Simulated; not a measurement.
# A workflow on Si2H4OF2 (SMILES O[SiH](F)[SiH2]F), part 2 of 2

### 6 Si2H4OF: a geometry optimisation at U-wB97X-V/def2-SVP (paw set gaussian, start density atoms) (run 5)

molecule.yaml

```yaml
crystal:
  periodic: [false, false, false]
  atoms:
    - {symbol: O, position_ang: [0.844300, 1.766700, -0.485000]}
    - {symbol: Si, position_ang: [0.969400, 0.137800, -0.453100]}
    - {symbol: Si, position_ang: [-0.894000, -0.772400, 0.668300]}
    - {symbol: F, position_ang: [-2.133900, 0.202600, 0.333800]}
    - {symbol: H, position_ang: [-0.014200, 2.154900, -0.665100]}
    - {symbol: H, position_ang: [2.284600, -0.163900, 0.153800]}
    - {symbol: H, position_ang: [-1.253000, -2.143900, 0.226600]}
    - {symbol: H, position_ang: [-0.701500, -0.768300, 2.142300]}
basis:
  gaussian:
    orbitals: def2-SVP
magnetization:
  spin_polarized: true
  initial_magnetization: 1
relax: {}
hamiltonian:
  xc: {name: wB97X-V}
```

Launch:

```console
$ dft run molecule.yaml --threads 1 --pin off --max-ram 3480MiB --events-out events.jsonl --progress --plain --runs-dir runs
```

Standard output, shortened:

```text
Warning: RAYON_NUM_THREADS=1 ignored (pool sized by the plan → 1); use --threads N
The last accepted step is kept in runs//last_step.txt (removed where the run ends without a failure and the disk answers)
[... 154 lines left out ...]
Total energy: -20572.14987603 eV, -756.0125636399 hartree
[... 8 lines left out ...]
Dipole moment:     0.026228    -0.010035    -0.002497 e Å
```

Wall time 4.2 min (1 thread of Arm Neoverse V2, shared host); peak memory 0.37 GiB.

Step by step:

```
step  energy from the first frame kept (eV)  largest force (eV/Å)
   1                                 0.0000                1.3363
   2                                -0.0139                0.6904
   3                                -0.0458                0.7459
   4                                -0.0551                0.2626
   5                                -0.0595                0.3944
   6                                -0.0628                0.2641
   7                                -0.0680                0.1230
   8                                -0.0690                0.0828
   9                                -0.0703                0.0207
  10                                -0.0712                0.1127
  11                                -0.0719                0.0627
  12                                -0.0713                0.2199
  13                                -0.0726                0.0204
  14                                -0.0730                0.0414
  15                                -0.0732                0.0320
  16                                -0.0733                0.0169
  17                                -0.0733                0.0121
  18                                -0.0733                0.0061
```

After the run. Bond lengths: O1–Si2 1.676 Å, Si2–Si3 2.346 Å, Si3–F4 1.636 Å, O1–H5 0.964 Å, Si2–H6 1.494 Å, Si3–H7 1.491 Å, Si3–H8 1.493 Å. Angles: O1–Si2–Si3 113.0°, Si2–Si3–F4 107.0°, O1–Si2–H6 105.8°, Si3–Si2–H6 111.2°, Si2–O1–H5 116.2°, Si2–Si3–H7 109.9°, Si2–Si3–H8 114.5°, F4–Si3–H7 108.8°, F4–Si3–H8 106.8°, H7–Si3–H8 109.6°.

### 7 Si2H3F2: a geometry optimisation at U-wB97X-V/def2-SVP (paw set gaussian, start density atoms) (run 6)

run.yaml

```yaml
basis:
  gaussian:
    orbitals: def2-SVP
crystal:
  periodic: [false, false, false]
  atoms:
    - {symbol: Si, position_ang: [0.969400, 0.137800, -0.453100]}
    - {symbol: F, position_ang: [0.986700, -0.459700, -1.938500]}
    - {symbol: Si, position_ang: [-0.894000, -0.772400, 0.668300]}
    - {symbol: F, position_ang: [-2.133900, 0.202600, 0.333800]}
    - {symbol: H, position_ang: [2.284600, -0.163900, 0.153800]}
    - {symbol: H, position_ang: [-1.253000, -2.143900, 0.226600]}
    - {symbol: H, position_ang: [-0.701500, -0.768300, 2.142300]}
magnetization:
  spin_polarized: true
  initial_magnetization: 1
hamiltonian:
  xc: {name: wB97X-V}
relax: {}
```

Launch:

```console
$ dft run run.yaml --threads 1 --pin off --max-ram 3480MiB --events-out events.jsonl --progress --plain --runs-dir runs
```

Standard output, shortened:

```text
Warning: RAYON_NUM_THREADS=1 ignored (pool sized by the plan → 1); use --threads N
[... 1 set-up line as earlier in the session ...]
[... 110 lines left out ...]
Total energy: -21225.26933691 eV, -780.0142611272 hartree
[... 7 lines left out ...]
Dipole moment:     0.207071    -0.086813     0.319093 e Å
```

Run time: 2.5 min. Hardware: 1 thread of Arm Neoverse V2, shared host; peak memory 0.33 GiB.

Step by step:

```
step  energy from the first frame kept (eV)  largest force (eV/Å)
   1                                 0.0000                1.3117
   2                                -0.0266                0.6666
   3                                -0.0429                0.1147
   4                                -0.0435                0.0506
   5                                -0.0396                0.2255
   6                                -0.0442                0.0308
   7                                -0.0425                0.1379
   8                                -0.0446                0.0085
   9                                -0.0449                0.0268
  10                                -0.0450                0.0138
  11                                -0.0450                0.0122
  12                                -0.0450                0.0018
```

After the run. Bond lengths: Si1–F2 1.636 Å, Si1–Si3 2.344 Å, Si3–F4 1.630 Å, Si1–H5 1.498 Å, Si3–H6 1.490 Å, Si3–H7 1.490 Å. Angles: F2–Si1–Si3 110.4°, Si1–Si3–F4 108.6°, F2–Si1–H5 107.4°, Si3–Si1–H5 111.7°, Si1–Si3–H6 113.1°, Si1–Si3–H7 108.1°, F4–Si3–H6 107.9°, F4–Si3–H7 108.6°, H6–Si3–H7 110.5°.

### 8 OH: a structure relaxation at U-wB97X-V/def2-SVP (paw set gaussian, start density atoms) (run 7)

run.yaml

```yaml
crystal:
  periodic: [false, false, false]
  atoms:
    - symbol: O
      position_ang: [0.844300, 1.766700, -0.485000]
    - symbol: H
      position_ang: [-0.014200, 2.154900, -0.665100]
basis:
  gaussian:
    orbitals: def2-SVP
magnetization:
  spin_polarized: true
  initial_magnetization: 1
hamiltonian:
  xc: {name: wB97X-V}
relax: {}
```

Launch:

```console
$ dft run run.yaml --threads 1 --pin off --max-ram 3480MiB --events-out events.jsonl --progress --plain --runs-dir runs
```

Standard output, shortened:

```text
Warning: RAYON_NUM_THREADS=1 ignored (pool sized by the plan → 1); use --threads N
[...]
Functional definition: wB97X-V
  name "wB97X-V"
[...]
      + integral(e_c_pw_opposite_spin*poly(b97_u_opposite, cos0, cos1)) + vv10(b, c)
191 factors; integrals over basis functions are off by at most 2.9e-4 eV
51 factors; integrals over basis functions are off by at most 4.7e-6 eV
[...]
mean field -2058.22247232 eV, -75.6382807444 hartree, gradient 1.9e-5 eV, S^2 0.751729; 0 other end points of the search recorded, 0 dependent functions left out
[...]
reference -2058.22247178 eV, -75.6382807248 hartree; 5, 4 occupied and 14, 15 virtual orbitals, 191 factors
relax step   1: F+E_penalty+E_count = -2058.22247232 eV  Δ(F+E_penalty+E_count) = +0.000e0 eV  max|allowed force component| = 9.080e-1 eV/Å  Δτ_max = 0.0000 Å  (24 SCF iters, accepted)
[...]
relax step   2: F+E_penalty+E_count = -2058.23160292 eV  Δ(F+E_penalty+E_count) = -9.131e-3 eV  max|allowed force component| = 2.024e-1 eV/Å  Δτ_max = 0.0074 Å  (25 SCF iters, accepted)
[...]
relax step   3: F+E_penalty+E_count = -2058.23211487 eV  Δ(F+E_penalty+E_count) = -5.119e-4 eV  max|allowed force component| = 8.866e-3 eV/Å  Δτ_max = 0.0022 Å  (23 SCF iters, accepted)
191 factors; integrals over basis functions are off by at most 3.1e-4 eV
51 factors; integrals over basis functions are off by at most 4.7e-6 eV
[...]
mean field -2058.23211487 eV, -75.6386351017 hartree, gradient 9.1e-6 eV, S^2 0.751800; 1 other end points of the search recorded, 0 dependent functions left out
[...]
reference -2058.23211433 eV, -75.6386350818 hartree; 5, 4 occupied and 14, 15 virtual orbitals, 191 factors
Total energy: -2058.23211433 eV, -75.6386350818 hartree
Atom 0 at     0.852906     1.762808    -0.483194 Å, force     0.008866    -0.004009     0.001860 eV/Å
Atom 1 at    -0.022806     2.158792    -0.666906 Å, force    -0.008866     0.004009    -0.001860 eV/Å
Dipole moment:    -0.323285     0.146184    -0.067820 e Å
```

It took 2.8 s on 1 thread of Arm Neoverse V2, shared host; peak memory 0.099 GiB.

Steps, from the record of the run:

```
step  energy from the first frame kept (eV)  largest force (eV/Å)
   1                                 0.0000                1.0146
   2                                -0.0091                0.2262
   3                                -0.0096                0.0099
```

After the run. Bond lengths: O1–H2 0.978 Å.

### 9 Summary of results

The summary covers parts 1 to 2.

```
                                                               quantity          value
                       run 1, wB97X-V/def2-SVP: total energy at the end  -855.86054 Eh
                                 run 1, wB97X-V/def2-SVP: dipole moment         1.72 D
                                doublet cation: total energy at the end  -855.50695 Eh
                                                   doublet cation: ⟨S²⟩          0.753
                                 doublet anion: total energy at the end  -855.84771 Eh
                                                    doublet anion: ⟨S²⟩          0.757
                                      Si2H3OF2: total energy at the end  -855.20699 Eh
                                                Si2H3OF2: dipole moment         2.22 D
                                                         Si2H3OF2: ⟨S²⟩          0.754
                                       Si2H4OF: total energy at the end  -756.01256 Eh
                                                 Si2H4OF: dipole moment         0.14 D
                                                          Si2H4OF: ⟨S²⟩          0.753
                                       Si2H3F2: total energy at the end  -780.01426 Eh
                                                 Si2H3F2: dipole moment         1.87 D
                                                          Si2H3F2: ⟨S²⟩          0.753
                                            OH: total energy at the end   -75.63864 Eh
                                                      OH: dipole moment         1.74 D
                                                        OH: bond length        0.978 Å
                                                               OH: ⟨S²⟩          0.752
 adiabatic electron affinity (to the doublet anion, no zero-point term)      -0.349 eV
adiabatic ionisation energy (to the doublet cation, no zero-point term)       9.622 eV
```

**Reading.** The adiabatic electron affinity (to the doublet anion, no zero-point term) is −0.35 eV (−33.7 kJ/mol). A negative value puts this state of the anion above the relaxed parent: the electron is not bound at this level, and such a value depends on the basis. The adiabatic ionisation energy (to the doublet cation, no zero-point term) is 9.62 eV (222 kcal/mol). The optimisation (run 1, wB97X-V/def2-SVP) took 11 steps and changed the energy by -0.048 eV. The optimisation (doublet cation) took 14 steps and changed the energy by -0.957 eV. Mulliken charges (doublet cation) run from -0.31 on O1 to +0.80 on Si2.
